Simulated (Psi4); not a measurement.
# VOF3 (SMILES [O]=[V]([F])([F])[F]): TPSS/def2-SVP

What is the vertical ionisation energy of VOF3 at TPSS/def2-SVP? 

The results are computed with Psi4 1.11.

### Step 1. The structure to begin with

The species is VOF3 (5 atoms), meant as a singlet with charge 0. As SMILES, `[O]=[V]([F])([F])[F]`. The shape is that of a PBE0-D4/def2-TZVP optimisation.

Bond lengths: O1–V2 1.541 Å, V2–F3 1.712 Å, V2–F4 1.712 Å, V2–F5 1.712 Å. Angles: O1–V2–F3 108.5°, O1–V2–F4 108.5°, O1–V2–F5 108.5°, F3–V2–F4 110.4°, F3–V2–F5 110.4°, F4–V2–F5 110.4°.

### Step 2. Energy and forces at TPSS/def2-SVP

Input file job.py:

```python
import psi4

psi4.set_memory(1600000000)
psi4.set_num_threads(1)
psi4.set_output_file('f3ov.out', False)

mol = psi4.geometry("""
0 1
O
V 1 1.540848
F 2 1.711974 1 108.48036
F 2 1.711908 1 108.48189 3 -120.00271
F 2 1.711934 1 108.48329 4 -119.99796
symmetry c1
no_reorient
no_com
""")

options = {'basis': 'def2-SVP', 'puream': True, 'e_convergence': 1e-09, 'd_convergence': 1e-08, 'scf_type': 'pk', 'dft_radial_points': 99, 'dft_spherical_points': 590}
psi4.set_options(options)

result, w = psi4.gradient("tpss", return_wfn=True)
psi4.oeprop(w, "LOWDIN_CHARGES", "MAYER_INDICES", "MULLIKEN_CHARGES", title="TPSS")
print('gradient / Eh bohr^-1')
print(result.np.round(6))
print(f'energy = {w.energy():.10f} Eh')
for k, v in sorted(psi4.core.scalar_variables().items()):
    print(f'{k:45s} {v:18.10f}')
```

Started as:

```console
$ python job.py
```

f3ov.out:

```text
[...]
  Running in c1 symmetry.
[...]
  Nuclear repulsion =  344.146307530627325
[...]
  Multiplicity = 1
[...]
  Nalpha       = 29
  Nbeta        = 29
[...]
    Number of basis functions: 87
[...]
   @RKS iter   1: -1318.38304850679310   -5.64002e-01   1.02888e-02 ADIIS/DIIS
[...]
   @RKS iter  13: -1318.64568691245381   -3.18323e-12   8.06780e-09 DIIS
[...]
    Orbital Energies [Eh]
    ---------------------
    Doubly Occupied:
       1A   -196.279504     2A    -24.452000     3A    -24.451964
       4A    -24.451950     5A    -22.089338     6A    -18.962267
       7A    -18.614825     8A    -18.614825     9A    -18.608530
      10A     -2.656514    11A     -1.720450    12A     -1.718192
      13A     -1.718188    14A     -1.093945    15A     -1.085137
      16A     -1.085125    17A     -0.877123    18A     -0.456275
      19A     -0.456265    20A     -0.446311    21A     -0.438594
      22A     -0.438593    23A     -0.415709    24A     -0.400482
      25A     -0.400480    26A     -0.385901    27A     -0.366922
      28A     -0.349277    29A     -0.349274
[...]
  @RKS Final Energy: -1318.64568691245381
   => Energetics <=
    Nuclear Repulsion Energy =            344.1463075306273254
    One-Electron Energy =               -2500.7607609082260751
    Two-Electron Energy =                 923.2327225847157024
    DFT Exchange-Correlation Energy =     -85.2639561195707927
    Empirical Dispersion Energy =           0.0000000000000000
    VV10 Nonlocal Energy =                  0.0000000000000000
    Total Energy =                      -1318.6456869124538116
[...]
 Multipole Moments:
 ------------------------------------------------------------------------------------
     Multipole            Electronic (a.u.)      Nuclear  (a.u.)        Total (a.u.)
 ------------------------------------------------------------------------------------
 L = 1.  Multiply by 2.5417464519 to convert [e a0] to [Debye]
 Dipole X            :         -0.0000759            0.0000119           -0.0000640
 Dipole Y            :          0.0000699           -0.0000044            0.0000655
 Dipole Z            :          1.3345957           -1.1630777            0.1715180
 Magnitude           :                                                    0.1715180
[...]
  -Total Gradient:
     Atom            X                  Y                   Z
    ------   -----------------  -----------------  -----------------
       1       -0.000001422985    -0.000002807118     0.029643256057
       2       -0.000014033100     0.000031605447    -0.027332737930
       3       -0.000008663413     0.003851232901    -0.000791932589
       4        0.003342510252    -0.001883141378    -0.000852335072
       5       -0.003274076523    -0.001828529973    -0.000780465624
[...]
  Mulliken Charges: (a.u.)
   Center  Symbol    Alpha    Beta     Spin     Total
       1     O     4.14688  4.14688  0.00000 -0.29376
       2     V    10.87840 10.87840  0.00000  1.24321
       3     F     4.65825  4.65825  0.00000 -0.31649
       4     F     4.65824  4.65824  0.00000 -0.31647
       5     F     4.65824  4.65824  0.00000 -0.31648
   Total alpha = 29.00000, Total beta = 29.00000, Total charge = -0.00000
  Lowdin Charges: (a.u.)
   Center  Symbol    Alpha    Beta     Spin     Total
       1     O     4.02574  4.02574  0.00000 -0.05147
[...]
```

Standard output:

```text
gradient / Eh bohr^-1
[[-1.0000e-06 -3.0000e-06  2.9643e-02]
 [-1.4000e-05  3.2000e-05 -2.7333e-02]
 [-9.0000e-06  3.8510e-03 -7.9200e-04]
 [ 3.3430e-03 -1.8830e-03 -8.5200e-04]
 [-3.2740e-03 -1.8290e-03 -7.8000e-04]]
energy = -1318.6456869125 Eh
CURRENT ENERGY                                  -1318.6456869125
CURRENT REFERENCE ENERGY                        -1318.6456869125
DD SOLVATION ENERGY                                 0.0000000000
DFT FUNCTIONAL TOTAL ENERGY                     -1318.6456869125
DFT TOTAL ENERGY                                -1318.6456869125
DFT VV10 ENERGY                                     0.0000000000
DFT XC ENERGY                                     -85.2639561196
GRID ELECTRONS ALPHA                               28.9999978846
GRID ELECTRONS BETA                                28.9999978846
GRID ELECTRONS TOTAL                               57.9999957692
NUCLEAR REPULSION ENERGY                          344.1463075306
ONE-ELECTRON ENERGY                             -2500.7607609082
PCM POLARIZATION ENERGY                             0.0000000000
PE ENERGY                                           0.0000000000
SCF ITERATION ENERGY                            -1318.6456869125
SCF ITERATIONS                                     13.0000000000
SCF TOTAL ENERGY                                -1318.6456869125
TWO-ELECTRON ENERGY                               923.2327225847
XC GRID RADIAL POINTS                              99.0000000000
XC GRID SPHERICAL POINTS                          590.0000000000
XC GRID TOTAL POINTS                           282787.0000000000
```

Run time: 22 s. Hardware: 1 thread of Intel Xeon 6975P-C (Granite Rapids), shared host; peak memory 0.98 GiB.

### Step 3. The doublet cation: a single-point energy at UTPSS/def2-SVP

Input file input.dat:

```
memory 1.6 GB

molecule {
  1 2
  O      0.574800    -0.876700     1.160600
  V      0.016300    -0.024400     0.004800
  F     -1.387400     0.785400     0.556800
  F     -0.367300    -1.064100    -1.300000
  F      1.213500     1.106100    -0.463600
  units angstrom
  symmetry c1
}

set globals {
  basis                def2-SVP
  reference            uks
  puream               true
  e_convergence        1e-09
  d_convergence        1e-08
  scf_type             pk
  dft_radial_points    99
  dft_spherical_points 590
  maxiter              200
}

result, w = energy('tpss', return_wfn=True)
oeprop(w, 'MAYER_INDICES', 'WIBERG_LOWDIN_INDICES', 'QUADRUPOLE', title='TPSS')
```

Started as:

```console
$ psi4 -i input.dat -o output.dat -n 1
```

output.dat:

```text
[...]
  Running in c1 symmetry.
[...]
  Nuclear repulsion =  344.146384028911825
[...]
  Multiplicity = 2
[...]
  Nalpha       = 29
  Nbeta        = 28
[...]
    Number of basis functions: 87
[...]
   @UKS iter   1: -1317.98295258662120   -1.63912e-01   7.88309e-03 ADIIS/DIIS
[...]
   @UKS iter  26: -1318.15809165015207   -9.09495e-13   7.94086e-09 DIIS
[...]
   @S^2 Observed:                7.645062599E-01
[...]
    Orbital Energies [Eh]
    ---------------------
    Alpha Occupied:
       1A   -196.586335     2A    -24.766352     3A    -24.740881
       4A    -24.740853     5A    -22.393838     6A    -19.318915
       7A    -18.919468     8A    -18.918291     9A    -18.915028
      10A     -2.956576    11A     -2.026351    12A     -2.016691
      13A     -2.013133    14A     -1.390728    15A     -1.368273
      16A     -1.363291    17A     -1.227408    18A     -0.764772
      19A     -0.739260    20A     -0.739177    21A     -0.730276
      22A     -0.726321    23A     -0.706162    24A     -0.687066
      25A     -0.682642    26A     -0.680441    27A     -0.667893
      28A     -0.659634    29A     -0.653476
    Alpha Virtual:
[...]
  @UKS Final Energy: -1318.15809165015207
   => Energetics <=
    Nuclear Repulsion Energy =            344.1463840289118252
    One-Electron Energy =               -2483.5563182948926624
    Two-Electron Energy =                 906.0540508147860237
    DFT Exchange-Correlation Energy =     -84.8022081989570324
    Empirical Dispersion Energy =           0.0000000000000000
    VV10 Nonlocal Energy =                  0.0000000000000000
    Total Energy =                      -1318.1580916501520733
[...]
 Multipole Moments:
 ------------------------------------------------------------------------------------
     Multipole            Electronic (a.u.)      Nuclear  (a.u.)        Total (a.u.)
 ------------------------------------------------------------------------------------
 L = 1.  Multiply by 2.5417464519 to convert [e a0] to [Debye]
 Dipole X            :         -0.3883155            0.4215757            0.0332602
 Dipole Y            :          0.4993769           -0.6433307           -0.1439538
 Dipole Z            :         -0.5617724            0.8724382            0.3106658
 Magnitude           :                                                    0.3440089
 L = 2.  Multiply by 1.3450342976 to convert [e a0^2] to [Debye ang]
 Quadrupole XX       :       -145.5179659          122.9920466          -22.5259193
 Quadrupole XY       :         -6.7814742            6.2466607           -0.5348134
[...]
```

Run time: 51 s. Hardware: 1 thread of Intel Xeon 6975P-C (Granite Rapids), shared host; peak memory 0.97 GiB.

### Step 4. What came out

At TPSS/def2-SVP:

```
                                          quantity           value
                        singlet VOF3: total energy  -1318.64569 Eh
                       singlet VOF3: dipole moment          0.44 D
                         singlet VOF3: HOMO energy        -9.50 eV
                         singlet VOF3: LUMO energy        -4.76 eV
                       singlet VOF3: HOMO–LUMO gap         4.74 eV
            singlet VOF3: largest force on an atom      1.524 eV/Å
                      doublet cation: total energy  -1318.15809 Eh
doublet cation: HOMO energy (highest over α and β)       -17.32 eV
 doublet cation: LUMO energy (lowest over α and β)       -16.97 eV
                              doublet cation: ⟨S²⟩           0.765
vertical ionisation energy (to the doublet cation)       13.268 eV
```

In words: Removing an electron at fixed nuclei costs 13.27 eV (1280 kJ/mol). The largest force (singlet VOF3) is 1.52 eV/Å: the shape isn't a stationary point for this species at this level. The negative HOMO energy of the first species, 9.50 eV, lies 3.76 eV below that difference. Mulliken charges (singlet VOF3) run from -0.32 on F3 to +1.24 on V2; they depend strongly on the basis.
